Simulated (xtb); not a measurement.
# A workflow on triplet C2H4Cl2Si

We compute a geometry optimisation (triplet C2H4Cl2Si, GFN1-xTB), then the harmonic vibrations (triplet C2H4Cl2Si, GFN1-xTB) of C2H4Cl2Si. 

The calculation is run with xtb 6.7.1.

3 further runs of the same task are left out: 1 that didn't finish, 2 set aside as unsound or not needed.

### Step 1. The molecule

The species is C2H4Cl2Si (9 atoms), meant as a triplet with charge 0. SMILES of the parent species: `ClC1(Cl)C[SiH2]1`. The shape comes from a force field and isn't a relaxed structure. That shape belongs to the parent species and isn't relaxed for this state. The run starts from this shape.

Bond lengths: Cl1–C2 1.770 Å, C2–Cl3 1.727 Å, C2–C4 1.485 Å, C2–Si5 1.827 Å, C4–Si5 1.925 Å, C4–H6 1.043 Å, C4–H7 1.099 Å, Si5–H8 1.448 Å, Si5–H9 1.549 Å. Some angles: Cl1–C2–Cl3 111.1°, Cl1–C2–C4 120.9°, Cl1–C2–Si5 117.5°, Cl3–C2–C4 115.2°, Cl3–C2–Si5 116.5°, C4–C2–Si5 70.2°, C2–C4–Si5 63.2°, C2–Si5–C4 46.5°, C2–C4–H6 124.4°, C2–C4–H7 117.3°.

### Step 2. A geometry optimisation at GFN1-xTB (GBSA cs2, reference state bar1M) (run 1)

The input, coord:

```
$coord
      0.400432965808     -3.801373072297     -2.581932804076  cl
      1.069018068701     -1.339626849747     -0.418385363992  c
      3.911166160138     -1.849852903396      1.102277248494  cl
      0.521753383009      1.335091507048     -1.064671698614  c
     -1.532378914459     -0.176689392653      1.529544325272  si
      1.581322821087      2.872761654656     -0.431424474252  h
     -0.647609142909      1.687336456678     -2.743882332957  h
     -4.116390417272     -0.211460353346      0.631735443462  h
     -1.020263134685      1.396318633486      3.944425339931  h
$end
```

Run with:

```console
$ xtb coord --opt tight --gbsa cs2 bar1M -u 2 --gfn 1 -P 1 > coord.out
```

Standard output:

```text
* xtb version 6.7.1
[...]
      * Solvation model:               GBSA
        Solvent                        cs2
[...]
        Solvent mass                       7.6130E+01 g/mol
[...]
          :  # basis functions                  46          :
[...]
          :  # electrons                        30          :
[...]
          :  Hamiltonian                  GFN1-xTB          :
[...]
          :  net charge                          0          :
          :  unpaired electrons                  2          :
[...]
   *** convergence criteria satisfied after 9 iterations ***
[...]
   *** GEOMETRY OPTIMIZATION CONVERGED AFTER 34 ITERATIONS ***
[...]
   *** convergence criteria satisfied after 3 iterations ***
[...]
         ::                     SUMMARY                     ::
         :::::::::::::::::::::::::::::::::::::::::::::::::::::
         :: total energy             -16.600699605882 Eh    ::
         :: total w/o Gsasa/hb       -16.597696194532 Eh    ::
         :: gradient norm              0.000339018628 Eh/a0 ::
         :: HOMO-LUMO gap              2.886653177600 eV    ::
         ::.................................................::
         :: SCC energy               -16.686365531673 Eh    ::
         :: -> electrostatic           0.004381463597 Eh    ::
         :: -> Gsolv                  -0.003457486250 Eh    ::
         ::    -> Gelec               -0.000454074900 Eh    ::
         ::    -> Gsasa               -0.011420100279 Eh    ::
         ::    -> Ghb                  0.000000000000 Eh    ::
         ::    -> Gshift               0.008416688929 Eh    ::
         :: repulsion energy           0.089827402648 Eh    ::
         :: dispersion energy         -0.004161476857 Eh    ::
         :: halogen bond corr.         0.000000000000 Eh    ::
[...]
        16        1.0000           -0.3224091              -8.7732 (HOMO)
        17                         -0.2163266              -5.8865 (LUMO)
[...]
     #   Z sym  total        # sym  WBO       # sym  WBO       # sym  WBO
 ---------------------------------------------------------------------------
     1  17 cl   1.261 --     2 c    1.139
     2   6 c    3.380 --     1 cl   1.139     4 c    1.092     3 cl   1.015
     3  17 cl   1.541 --     2 c    1.015     5 si   0.419
     4   6 c    3.941 --     2 c    1.092     7 h    0.943     6 h    0.913
                             5 si   0.908
     5  14 si   3.408 --     8 h    0.952     9 h    0.945     4 c    0.908
                             3 cl   0.419
     6   1 h    1.015 --     4 c    0.913
     7   1 h    1.004 --     4 c    0.943
     8   1 h    1.004 --     5 si   0.952
     9   1 h    1.002 --     5 si   0.945
 ---------------------------------------------------------------------------
[...]
          | TOTAL ENERGY              -16.600699605882 Eh   |
          | GRADIENT NORM               0.000339018628 Eh/α |
          | HOMO-LUMO GAP               2.886653177600 eV   |
           -------------------------------------------------
[...]
```

Standard error:

```text
normal termination of xtb
```

It took 0.37 s on 1 thread of Intel Xeon Platinum 8375C at 2.90GHz (Ice Lake), shared host.

Step by step:

| step | energy from the first frame kept (eV) |
| --- | --- |
| 0 | 0.0000 |
| 2 | -1.0581 |
| 4 | -1.1413 |
| 6 | -1.2560 |
| 8 | -1.5234 |
| 10 | -1.6495 |
| 12 | -1.6999 |
| 14 | -1.7217 |
| 16 | -1.7325 |
| 18 | -1.7508 |
| 20 | -1.7842 |
| 22 | -1.9295 |
| 24 | -1.9628 |
| 26 | -1.9658 |
| 28 | -1.9664 |
| 30 | -1.9669 |
| 32 | -1.9674 |
| 33 | -1.9674 |

After the run. Bond lengths: Cl1–C2 1.704 Å, C2–Cl3 1.747 Å, C2–C4 1.483 Å, C4–Si5 1.960 Å, C4–H6 1.101 Å, C4–H7 1.096 Å, Si5–H8 1.464 Å, Si5–H9 1.484 Å. Some angles: Cl1–C2–Cl3 115.5°, Cl1–C2–C4 121.2°, Cl3–C2–C4 111.8°, C2–C4–Si5 101.8°, C2–C4–H6 109.6°, C2–C4–H7 111.2°, Si5–C4–H6 109.8°, Si5–C4–H7 118.8°, C4–Si5–H8 104.7°, C4–Si5–H9 102.4°.

### Step 3. Multiplicity 3: vibrational wavenumbers at GFN1-xTB (GBSA cs2, reference state bar1M) (run 2)

The input, coord:

```
$coord
      0.957278562952     -3.095295803092     -3.888489446642  cl
      1.738094500386     -1.344899185635     -1.300131573743  c
      2.237681395953     -3.056613109321      1.478087082899  cl
      0.515951923807      1.124500427720     -0.793042465460  c
     -1.022870956737      0.538742020870      2.525543376517  si
      1.969037930076      2.605270921715     -0.645719416785  h
     -0.700143529174      1.697540977751     -2.368355957471  h
     -2.946366487210     -1.398624099358      2.077848360332  h
     -2.581611550635      2.841883529780      2.881907929099  h
$end
```

Run with:

```console
$ xtb coord --gfn 1 --hess --chrg 0 --uhf 2 --gbsa cs2 bar1M --parallel 1 | tee run.log
```

Standard output:

```text
* xtb version 6.7.1
[...]
      * Solvation model:               GBSA
        Solvent                        cs2
[...]
        Solvent mass                       7.6130E+01 g/mol
[...]
          :  # basis functions                  46          :
[...]
          :  # electrons                        30          :
[...]
          :  Hamiltonian                  GFN1-xTB          :
[...]
          :  net charge                          0          :
          :  unpaired electrons                  2          :
[...]
   *** convergence criteria satisfied after 10 iterations ***
[...]
         ::                     SUMMARY                     ::
         :::::::::::::::::::::::::::::::::::::::::::::::::::::
         :: total energy             -16.600699606618 Eh    ::
         :: total w/o Gsasa/hb       -16.597696194043 Eh    ::
         :: gradient norm              0.000337116056 Eh/a0 ::
         :: HOMO-LUMO gap              2.886656521069 eV    ::
         ::.................................................::
         :: SCC energy               -16.686365945900 Eh    ::
         :: -> electrostatic           0.004381429457 Eh    ::
         :: -> Gsolv                  -0.003457474660 Eh    ::
         ::    -> Gelec               -0.000454062086 Eh    ::
         ::    -> Gsasa               -0.011420101503 Eh    ::
         ::    -> Ghb                  0.000000000000 Eh    ::
         ::    -> Gshift               0.008416688929 Eh    ::
         :: repulsion energy           0.089827816718 Eh    ::
         :: dispersion energy         -0.004161477435 Eh    ::
         :: halogen bond corr.         0.000000000000 Eh    ::
[...]
        16        1.0000           -0.3224092              -8.7732 (HOMO)
        17                         -0.2163265              -5.8865 (LUMO)
[...]
 projected vibrational frequencies (cm⁻¹)
eigval :       -0.00    -0.00     0.00     0.00     0.00     0.00
eigval :       63.27   185.26   264.81   278.52   344.92   371.57
eigval :      517.26   581.18   614.80   646.91   700.28   819.49
eigval :      917.02  1063.84  1108.95  1136.62  1403.83  1987.91
eigval :     2101.06  2916.98  2980.49
 reduced masses (amu)
   1: 27.87   2: 33.01   3: 27.05   4: 30.38   5: 25.93   6: 25.82   7: 22.16   8: 28.82
   9: 28.64  10: 21.16  11:  5.87  12: 11.70  13:  5.82  14: 18.01  15: 10.88  16:  9.03
[...]
          | TOTAL ENERGY              -16.600699607335 Eh   |
          | TOTAL ENTHALPY            -16.545070463960 Eh   |
          | TOTAL FREE ENERGY         -16.584475299993 Eh   |
          | GRADIENT NORM               0.000337118667 Eh/α |
[...]
```

Standard error:

```text
normal termination of xtb
```

Run time: 0.54 s. Hardware: 1 thread of Intel Xeon Platinum 8375C at 2.90GHz (Ice Lake), shared host.

### Step 4. Results

```
                                    quantity          value
    run 1, GFN1-xTB: total energy at the end   -16.60070 Eh
              run 1, GFN1-xTB: dipole moment         1.07 D
run 1, GFN1-xTB: HOMO energy (partly filled)       -8.77 eV
                run 1, GFN1-xTB: LUMO energy       -5.89 eV
          run 1, GFN1-xTB: dispersion energy  -10.93 kJ/mol
 run 1, GFN1-xTB: solvent term in the energy    -9.1 kJ/mol
                multiplicity 3: total energy   -16.60070 Eh
               multiplicity 3: dipole moment         1.07 D
 multiplicity 3: HOMO energy (partly filled)       -8.77 eV
                 multiplicity 3: LUMO energy       -5.89 eV
           multiplicity 3: dispersion energy  -10.93 kJ/mol
  multiplicity 3: solvent term in the energy    -9.1 kJ/mol
  multiplicity 3: lowest harmonic wavenumber        63 cm⁻¹
 multiplicity 3: highest harmonic wavenumber      2980 cm⁻¹
           multiplicity 3: zero-point energy   125.6 kJ/mol
```

In words: The optimisation (run 1, GFN1-xTB) took 34 steps and changed the energy by -1.967 eV. Mulliken charges (run 1, GFN1-xTB) run from -0.15 on C4 to +0.13 on Si5. All 21 modes (multiplicity 3) are real, so the shape is a minimum at this level.
